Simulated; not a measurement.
# interstitial N in Si: molecular dynamics

Aim: see whether the interstitial stays in its void or moves on. The start is relaxed first. Runs: 150 steps of 1 fs under a Nosé-Hoover thermostat at 1500 K; 100 steps of 1 fs at constant energy, with velocities drawn for 2100 K. The host cell (diamond) has 16 atoms; the extra atom is the last.

All numbers below are computed with an electronic-structure code (DFT PBE, plane waves, PAW, scalar-relativistic, collinear spin).

### 1 Starting point

The cell holds 17 atoms (NSi16): a = 7.679 Å, b = 7.679 Å, c = 7.679 Å, α = 60.00°, β = 60.00°, γ = 60.00°.

The coordinates stand in the first input below.

### 2 Preparing the start

File input.yaml:

```yaml
crystal:
  lattice:
    - [0.0, 5.43, 5.43]
    - [5.43, 0.0, 5.43]
    - [5.43, 5.43, 0.0]
  atoms:
    - { symbol: Si, position: [0.0, 0.0, 0.0] }
    - { symbol: Si, position: [0.125, 0.125, 0.125] }
    - { symbol: Si, position: [0.0, 0.0, 0.5] }
    - { symbol: Si, position: [0.125, 0.125, 0.625] }
    - { symbol: Si, position: [0.0, 0.5, 0.0] }
    - { symbol: Si, position: [0.125, 0.625, 0.125] }
    - { symbol: Si, position: [0.0, 0.5, 0.5] }
    - { symbol: Si, position: [0.125, 0.625, 0.625] }
    - { symbol: Si, position: [0.5, 0.0, 0.0] }
    - { symbol: Si, position: [0.625, 0.125, 0.125] }
    - { symbol: Si, position: [0.5, 0.0, 0.5] }
    - { symbol: Si, position: [0.625, 0.125, 0.625] }
    - { symbol: Si, position: [0.5, 0.5, 0.0] }
    - { symbol: Si, position: [0.625, 0.625, 0.125] }
    - { symbol: Si, position: [0.5, 0.5, 0.5] }
    - { symbol: Si, position: [0.625, 0.625, 0.625] }
    - { symbol: "N", position: [0.8122493, 0.8171991, 0.5602356], spin: 1.0 }
magnetization:
  spin_polarized: true
basis:
  ecutwfc: 420.0
kpoints:
  mp_grid: { grid: [2, 2, 2] }
hamiltonian:
  xc: pbe
  pseudopotentials: { kind: paw, paw: { folder: soft_1 } }
scf:
  occupations: { method: fermi_dirac, width: 0.05 }
  lower_state_search: "off"
relax:
  f_tol: 0.08
  max_steps: 25
  adjacent_minimum: "off"
```

On the command line:

```bash
dft run input.yaml --threads 1 --pin off --max-ram 3072MiB --backend cpu --events-out ev --progress --plain --runs-dir out
```

What it wrote (excerpt; [...] marks lines left out):

```text
Warning: RAYON_NUM_THREADS=1 ignored (pool sized by the plan → 1); use --threads N
[...]
Pseudopotentials: kind: paw
Pseudopotential: Si, paw, valence charge 4, recommended cutoff 420 eV (normal), <dir>
Pseudopotential: N, paw, valence charge 5, recommended cutoff 420 eV (normal), <dir>
Functional definition: PBE
[...]
Crystal: 17 atoms, lattice volume = 320.206 Å³
Basis set: ecut = 420 eV, 6231 PW (Γ), exchange–correlation on 108×108×108 points (8 copies of the dense FFT grid, shifted against one another)
Bands: 52, of which v1, the nominal top of the filled ones, is band 35 counted from 1 (34 counted from 0)
Symmetry: 1 space group operations
Space group: P1 (ITA 1), of the structure as read, at distance tolerance 6.8e-5 Å
Magnetic group: BNS 1.1 (UNI 1), of the structure as read, at distance tolerance 6.8e-5 Å
k-points: 8
[...]
WARN: the starting moments were not kept: the SCF closed with an absolute magnetisation of 5.3e-4 μB, where they sum to 1 μB in size (1 site). That is at most 0.1 of that sum. Measured as dr2_m measures the in/out step, that magnetisation stands 6.3e-9 eV from none, at or under the [...]
relax step   1: F+E_penalty+E_count = -10552.69341799 eV  Δ(F+E_penalty+E_count) = +0.000e0 eV  max|allowed force component| = 4.327e-1 eV/Å  Δτ_max = 0.0000 Å  (13 SCF iters, dr2 threshold 1.00e-4 eV, accepted)
[...]
relax step   4: F+E_penalty+E_count = -10552.84535893 eV  Δ(F+E_penalty+E_count) = -4.961e-2 eV  max|allowed force component| = 6.035e-1 eV/Å  Δτ_max = 0.0830 Å  (7 SCF iters, dr2 threshold 1.61e-5 eV, accepted)
[...]
relax step   5: F+E_penalty+E_count = -10553.01134704 eV  Δ(F+E_penalty+E_count) = -1.660e-1 eV  max|allowed force component| = 8.896e-1 eV/Å  Δτ_max = 0.1396 Å  (7 SCF iters, dr2 threshold 1.00e-4 eV, accepted)
[...]
spin=Collinear: Kerker preconditioning applied to the charge; magnetization (m = ρ↑ − ρ↓) channel mixes plain (no charge-response kernel on spin).
[...]
```

### 3 The log goes on: start relaxed

Output, continued:

```text
spin=Collinear: Resta preconditioning applied to the charge; magnetization (m = ρ↑ − ρ↓) channel mixes plain (no charge-response kernel on spin).
the starting moments were not kept: the SCF closed with an absolute magnetisation of 9.5e-4 μB, where they sum to 1 μB in size (1 site). That is at most 0.1 of that sum. Measured as dr2_m measures the in/out step, that magnetisation stands 7.7e-8 eV from none, at or under the dr2_threshold of 1.0e-4 eV: it is no larger than a step whose dr2_m would equal this threshold.
relax step   6: F+E_penalty+E_count = -10553.38239882 eV  Δ(F+E_penalty+E_count) = -3.711e-1 eV  max|allowed force component| = 1.037e0 eV/Å  Δτ_max = 0.2000 Å  (7 SCF iters, dr2 threshold 1.00e-4 eV, accepted)
preconditioner: auto → Kerker (q_TF=auto, 2.112 Å⁻¹)  [metal: Δε(μ)=0.015 eV  Ē_g=8.326 eV  σ=0.050 eV  W_gap=0.07  n_scr=58 (ndim 8)  ℏωp=17.2 eV  f_vac=0.000  D(μ)=4.32/eV (n_scr^D=14)]
spin=Collinear: Kerker preconditioning applied to the charge; magnetization (m = ρ↑ − ρ↓) channel mixes plain (no charge-response kernel on spin).
the starting moments were not kept: the SCF closed with an absolute magnetisation of 1.1e-3 μB, where they sum to 1 μB in size (1 site). That is at most 0.1 of that sum. Measured as dr2_m measures the in/out step, that magnetisation stands 9.0e-8 eV from none, at or under the dr2_threshold of 1.0e-4 eV: it is no larger than a step whose dr2_m would equal this threshold.
relax step   7: F+E_penalty+E_count = -10553.69477590 eV  Δ(F+E_penalty+E_count) = -3.124e-1 eV  max|allowed force component| = 9.998e-1 eV/Å  Δτ_max = 0.1923 Å  (7 SCF iters, dr2 threshold 1.00e-4 eV, accepted)
preconditioner: auto → Kerker (q_TF=auto, 2.112 Å⁻¹)  [metal: Δε(μ)=0.042 eV  Ē_g=8.343 eV  σ=0.050 eV  W_gap=0.20  n_scr=58 (ndim 8)  ℏωp=17.2 eV  f_vac=0.000  D(μ)=5.60/eV (n_scr^D=26)]
spin=Collinear: Kerker preconditioning applied to the charge; magnetization (m = ρ↑ − ρ↓) channel mixes plain (no charge-response kernel on spin).
the starting moments were not kept: the SCF closed with an absolute magnetisation of 2.6e-3 μB, where they sum to 1 μB in size (1 site). That is at most 0.1 of that sum. Measured as dr2_m measures the in/out step, that magnetisation stands 4.3e-7 eV from none, at or under the dr2_threshold of 1.0e-4 eV: it is no larger than a step whose dr2_m would equal this threshold.
relax step   8: F+E_penalty+E_count = -10553.91435072 eV  Δ(F+E_penalty+E_count) = -2.196e-1 eV  max|allowed force component| = 3.301e-1 eV/Å  Δτ_max = 0.2000 Å  (7 SCF iters, dr2 threshold 1.00e-4 eV, accepted)
preconditioner: auto → Kerker (q_TF=auto, 2.112 Å⁻¹)  [metal: Δε(μ)=0.070 eV  Ē_g=8.337 eV  σ=0.050 eV  W_gap=0.33  n_scr=58 (ndim 8)  ℏωp=17.2 eV  f_vac=0.000  D(μ)=3.53/eV (n_scr^D=14)]
spin=Collinear: Kerker preconditioning applied to the charge; magnetization (m = ρ↑ − ρ↓) channel mixes plain (no charge-response kernel on spin).
the starting moments were not kept: the SCF closed with an absolute magnetisation of 6.0e-4 μB, where they sum to 1 μB in size (1 site). That is at most 0.1 of that sum. Measured as dr2_m measures the in/out step, that magnetisation stands 2.1e-8 eV from none, at or under the dr2_threshold of 1.2e-5 eV: it is no larger than a step whose dr2_m would equal this threshold.
relax step   9: F+E_penalty+E_count = -10554.01392928 eV  Δ(F+E_penalty+E_count) = -9.958e-2 eV  max|allowed force component| = 5.237e-1 eV/Å  Δτ_max = 0.2000 Å  (7 SCF iters, dr2 threshold 1.19e-5 eV, accepted)
preconditioner: auto → Resta (q_TF=auto, 2.112 Å⁻¹)  ε∞=5.3  [insulator: Δε(μ)=0.213 eV  Ē_g=8.318 eV  σ=0.050 eV  W_gap=0.58  n_scr=58 (ndim 8)  ℏωp=17.2 eV  f_vac=0.000  D(μ)=3.73/eV (n_scr^D=14)  ε∞_Penn≈5.3]
spin=Collinear: Resta preconditioning applied to the charge; magnetization (m = ρ↑ − ρ↓) channel mixes plain (no charge-response kernel on spin).
the starting moments were not kept: the SCF closed with an absolute magnetisation of 7.7e-4 μB, where they sum to 1 μB in size (1 site). That is at most 0.1 of that sum. Measured as dr2_m measures the in/out step, that magnetisation stands 3.2e-8 eV from none, at or under the dr2_threshold of 3.0e-5 eV: it is no larger than a step whose dr2_m would equal this threshold.
relax step  10: F+E_penalty+E_count = -10554.02300257 eV  Δ(F+E_penalty+E_count) = -9.073e-3 eV  max|allowed force component| = 3.294e-1 eV/Å  Δτ_max = 0.1941 Å  (7 SCF iters, dr2 threshold 2.99e-5 eV, accepted)
preconditioner: auto → Kerker (q_TF=auto, 2.112 Å⁻¹)  [metal: Δε(μ)=0.130 eV  Ē_g=8.312 eV  σ=0.050 eV  W_gap=0.44  n_scr=58 (ndim 8)  ℏωp=17.2 eV  f_vac=0.000  D(μ)=3.89/eV (n_scr^D=14)]
spin=Collinear: Kerker preconditioning applied to the charge; magnetization (m = ρ↑ − ρ↓) channel mixes plain (no charge-response kernel on spin).
the starting moments were not kept: the SCF closed with an absolute magnetisation of 6.1e-4 μB, where they sum to 1 μB in size (1 site). That is at most 0.1 of that sum. Measured as dr2_m measures the in/out step, that magnetisation stands 1.9e-8 eV from none, at or under the dr2_threshold of 4.3e-5 eV: it is no larger than a step whose dr2_m would equal this threshold.
relax step  11: F+E_penalty+E_count = -10554.05831104 eV  Δ(F+E_penalty+E_count) = -3.531e-2 eV  max|allowed force component| = 4.155e-1 eV/Å  Δτ_max = 0.2000 Å  (7 SCF iters, dr2 threshold 4.29e-5 eV, accepted)
preconditioner: auto → Resta (q_TF=auto, 2.112 Å⁻¹)  ε∞=5.3  [insulator: Δε(μ)=0.166 eV  Ē_g=8.311 eV  σ=0.050 eV  W_gap=0.53  n_scr=58 (ndim 8)  ℏωp=17.2 eV  f_vac=0.000  D(μ)=3.87/eV (n_scr^D=14)  ε∞_Penn≈5.3]
spin=Collinear: Resta preconditioning applied to the charge; magnetization (m = ρ↑ − ρ↓) channel mixes plain (no charge-response kernel on spin).
the starting moments were not kept: the SCF closed with an absolute magnetisation of 1.0e-3 μB, where they sum to 1 μB in size (1 site). That is at most 0.1 of that sum. Measured as dr2_m measures the in/out step, that magnetisation stands 6.0e-8 eV from none, at or under the dr2_threshold of 6.8e-5 eV: it is no larger than a step whose dr2_m would equal this threshold.
relax step  12: F+E_penalty+E_count = -10554.13337930 eV  Δ(F+E_penalty+E_count) = -7.507e-2 eV  max|allowed force component| = 5.139e-1 eV/Å  Δτ_max = 0.2000 Å  (7 SCF iters, dr2 threshold 6.83e-5 eV, accepted)
preconditioner: auto → Kerker (q_TF=auto, 2.112 Å⁻¹)  [metal: Δε(μ)=0.188 eV  Ē_g=8.314 eV  σ=0.050 eV  W_gap=0.49  n_scr=58 (ndim 8)  ℏωp=17.2 eV  f_vac=0.000  D(μ)=3.31/eV (n_scr^D=14)]
spin=Collinear: Kerker preconditioning applied to the charge; magnetization (m = ρ↑ − ρ↓) channel mixes plain (no charge-response kernel on spin).
the starting moments were not kept: the SCF closed with an absolute magnetisation of 3.0e-4 μB, where they sum to 1 μB in size (1 site). That is at most 0.1 of that sum. Measured as dr2_m measures the in/out step, that magnetisation stands 6.9e-9 eV from none, at or under the dr2_threshold of 1.0e-4 eV: it is no larger than a step whose dr2_m would equal this threshold.
relax step  13: F+E_penalty+E_count = -10554.15066629 eV  Δ(F+E_penalty+E_count) = -1.729e-2 eV  max|allowed force component| = 1.726e-1 eV/Å  Δτ_max = 0.0706 Å  (5 SCF iters, dr2 threshold 1.00e-4 eV, accepted)
preconditioner: auto → Kerker (q_TF=auto, 2.112 Å⁻¹)  [metal: Δε(μ)=0.184 eV  Ē_g=8.317 eV  σ=0.050 eV  W_gap=0.49  n_scr=58 (ndim 8)  ℏωp=17.2 eV  f_vac=0.000  D(μ)=3.14/eV (n_scr^D=14)]
spin=Collinear: Kerker preconditioning applied to the charge; magnetization (m = ρ↑ − ρ↓) channel mixes plain (no charge-response kernel on spin).
the starting moments were not kept: the SCF closed with an absolute magnetisation of 9.7e-6 μB, where they sum to 1 μB in size (1 site). That is at most 0.1 of that sum. Measured as dr2_m measures the in/out step, that magnetisation stands 4.0e-12 eV from none, at or under the dr2_threshold of 1.0e-7 eV: it is no larger than a step whose dr2_m would equal this threshold.
relax step  14: F+E_penalty+E_count = -10554.15919798 eV  Δ(F+E_penalty+E_count) = -8.532e-3 eV  max|allowed force component| = 9.460e-2 eV/Å  Δτ_max = 0.0469 Å  (8 SCF iters, accepted)
preconditioner: auto → Kerker (q_TF=auto, 2.112 Å⁻¹)  [metal: Δε(μ)=0.025 eV  Ē_g=8.317 eV  σ=0.050 eV  W_gap=0.12  n_scr=58 (ndim 8)  ℏωp=17.2 eV  f_vac=0.000  D(μ)=2.96/eV (n_scr^D=14)]
spin=Collinear: Kerker preconditioning applied to the charge; magnetization (m = ρ↑ − ρ↓) channel mixes plain (no charge-response kernel on spin).
the starting moments were not kept: the SCF closed with an absolute magnetisation of 3.8e-5 μB, where they sum to 1 μB in size (1 site). That is at most 0.1 of that sum. Measured as dr2_m measures the in/out step, that magnetisation stands 9.0e-11 eV from none, at or under the dr2_threshold of 1.0e-7 eV: it is no larger than a step whose dr2_m would equal this threshold.
relax step  15: F+E_penalty+E_count = -10554.16204956 eV  Δ(F+E_penalty+E_count) = -2.852e-3 eV  max|allowed force component| = 8.579e-2 eV/Å  Δτ_max = 0.0266 Å  (8 SCF iters, accepted)
preconditioner: auto → Kerker (q_TF=auto, 2.112 Å⁻¹)  [metal: Δε(μ)=0.025 eV  Ē_g=8.319 eV  σ=0.050 eV  W_gap=0.13  n_scr=58 (ndim 8)  ℏωp=17.2 eV  f_vac=0.000  D(μ)=2.97/eV (n_scr^D=14)]
spin=Collinear: Kerker preconditioning applied to the charge; magnetization (m = ρ↑ − ρ↓) channel mixes plain (no charge-response kernel on spin).
the starting moments were not kept: the SCF closed with an absolute magnetisation of 5.5e-5 μB, where they sum to 1 μB in size (1 site). That is at most 0.1 of that sum. Measured as dr2_m measures the in/out step, that magnetisation stands 1.8e-10 eV from none, at or under the dr2_threshold of 1.0e-7 eV: it is no larger than a step whose dr2_m would equal this threshold.
relax step  16: F+E_penalty+E_count = -10554.16282961 eV  Δ(F+E_penalty+E_count) = -7.800e-4 eV  max|allowed force component| = 2.327e-2 eV/Å  Δτ_max = 0.0108 Å  (7 SCF iters, accepted)
Magnetization: 0.0000 μB (34.5000 up, 34.5000 down)
Absolute magnetization: 0.0001 μB (∫|ρ↑−ρ↓|, with the PAW one-centre terms)
Spin contamination: 0.0000 ħ² per cell (⟨S²⟩ above its minimum at these occupations)
Per-site moments (μB) at R_I (Å): [(-1.097311644950833e-7, 0.9683256350320707), (5.786206479476127e-7, 0.9621682374829507), (2.9549174116295926e-7, 0.7574848901273672), (1.887803582139985e-6, 0.9686117112872591), (8.746366323907646e-8, 0.9659877622097903), (1.2411977507534078e-7, 0.9676984784036667), (1.836502183198581e-7, 0.9686334430382537), (4.456053277271014e-8, 0.950986209858011), (5.67027144196803e-7, 0.951394741735378), (3.1478199013688527e-7, 0.9501320556494002), (1.3449707891629972e-6, 0.7321523753051078), (2.553707981815727e-6, 0.7132409211386671), (5.927378231624516e-8, 0.9676984784036667), (-5.736749174139607e-8, 0.9655687086037209), (7.837968122582981e-7, 0.937689889143759), (8.887113858505215e-7, 0.9560010466185983), (2.958515612940168e-6, 0.7132409211386671)]
Free energy (F): -10554.162830 eV
[...]
Harris-Foulkes:  -10554.162830 eV  (|F-HF|=1.53e-10)
Internal energy: -10554.139665 eV  (E = F + TS)
E sigma→0 (E₀):  -10554.151247 eV
Entropy (-TS):   -0.023165 eV (-1.363 meV/atom)
Fermi energy:    6.651358 eV
--- Per-component energies (eV) ---
  E_band       = 77.913306
  E_kinetic    = 788.897732
  E_local      = -750.758528  (includes V_loc(G=0)·N_el)
  E_nonlocal   = 399.636976
  E_hartree    = 263.845343
  E_xc         = -964.125430
  E_vxc        = -841.196651  (∫ρ·V_xc dr)
  E_paw        = -8313.794827  (= ΣΔE_a)
  E_vpaw       = -46.358040  (= ΣTr[D̂ρ^β])
  E_aug_tail   = 0.001464  (compensation charges beyond the density's cutoff)
  E_ewald      = -1977.842396
  E_smearing   = -0.023165  (= −TS)
  E_closure    = 0.000000  (closes the sum)
  Σ components = -10554.162830   (vs F -10554.162830, Δ=0.00e0)
--- Forces (eV/Å), atoms counted from 1 ---
  atom   1  Si    -0.00340618     0.00139206    -0.00102507
  atom   2  Si    -0.00981589     0.00621301     0.00071575
  atom   3  Si     0.00948370    -0.00110247    -0.00077431
  atom   4  Si     0.00542571     0.00660860     0.00611302
  atom   5  Si     0.00378403     0.00307466     0.00496982
  atom   6  Si     0.00611648     0.00860147     0.00402133
  atom   7  Si     0.00385005    -0.00825337    -0.00186719
  atom   8  Si    -0.01199555    -0.00197051     0.00285414
  atom   9  Si     0.00555407    -0.00339257     0.00064161
  atom  10  Si    -0.00508866    -0.00237868    -0.00921846
  atom  11  Si     0.01769234     0.01546623     0.02067301
  atom  12  Si    -0.00028395    -0.00347130     0.00376836
  atom  13  Si     0.00833934    -0.00742312     0.00145416
  atom  14  Si    -0.00296847    -0.00700385    -0.00447205
  atom  15  Si    -0.00146340     0.00034762    -0.00967611
  atom  16  Si    -0.01117986     0.01654292    -0.00143160
  atom  17  N     -0.01404713    -0.02327017    -0.01674244
  max |Σ_I F_I| component: 1.95e-5 eV/Å
--- Relaxed structure (16 steps of the walk, 16 accepted, 0 SCFs on fresh bases) ---
  F+E_penalty+E_count = -10554.16282961 eV   max|allowed force component| = 2.327e-2 eV/Å
  atoms:
    - { symbol: Si, position: [0.010558263697777945, -0.01335600029341591, -0.01067814101030657] }
    - { symbol: Si, position: [0.1118037641724029, 0.1215987158490856, 0.12716837837436873] }
    - { symbol: Si, position: [-0.013048126190569529, -0.0342310488111606, 0.49752428314316927] }
    - { symbol: Si, position: [0.14974187622592686, 0.08456246498141265, 0.6158829856189241] }
    - { symbol: Si, position: [0.002557495186044506, 0.49524112763220884, -0.006735387939074494] }
    - { symbol: Si, position: [0.1321700142796927, 0.61113127273862, 0.12192883656771569] }
    - { symbol: Si, position: [0.014906460074712413, 0.46014251771221537, 0.4959958920885156] }
    - { symbol: Si, position: [0.1301654897865176, 0.5954927556118015, 0.6207826639019551] }
    - { symbol: Si, position: [0.48070342398714916, 0.01244477835674887, 0.03464000499148587] }
    - { symbol: Si, position: [0.6377786674129727, 0.1225489539910859, 0.13425814067905706] }
    - { symbol: Si, position: [0.5447260947205406, -0.0392009369446365, 0.4989914211910867] }
    - { symbol: Si, position: [0.6256147931802862, 0.17830782821239138, 0.6747835945840038] }
    - { symbol: Si, position: [0.5061655827396875, 0.4963971644597448, -0.009586749617888302] }
    - { symbol: Si, position: [0.6294707124765777, 0.6415413427166454, 0.09595844466815606] }
    - { symbol: Si, position: [0.4946719919108195, 0.5185834303107792, 0.46909347901369525] }
    - { symbol: Si, position: [0.6404916727326607, 0.5929873114548011, 0.6162304128754322] }
    - { symbol: N, position: [0.7137711236068007, 0.9730074220216729, 0.5839973408697045] }
```

Run time: 3.2 min. Hardware: 1 thread of Arm Neoverse V2, shared host; peak memory 0.65 GiB.

Step by step:

```
step  energy from step 1 (eV/cell)  largest force component (eV/Å)
   1                        0.0000                          0.4327
   2                       -0.0772                          0.2137
   3                       -0.1023                          0.2568
   4                       -0.1519                          0.6035
   5                       -0.3179                          0.8896
   6                       -0.6890                          1.0369
   7                       -1.0014                          0.9998
   8                       -1.2209                          0.3301
   9                       -1.3205                          0.5237
  10                       -1.3296                          0.3294
  11                       -1.3649                          0.4155
  12                       -1.4400                          0.5139
  13                       -1.4572                          0.1726
  14                       -1.4658                          0.0946
  15                       -1.4686                          0.0858
  16                       -1.4694                          0.0233
```

Step 1 is the start.

Largest move: N17, 1.10 Å.

(Continued in part 2 of 3.)
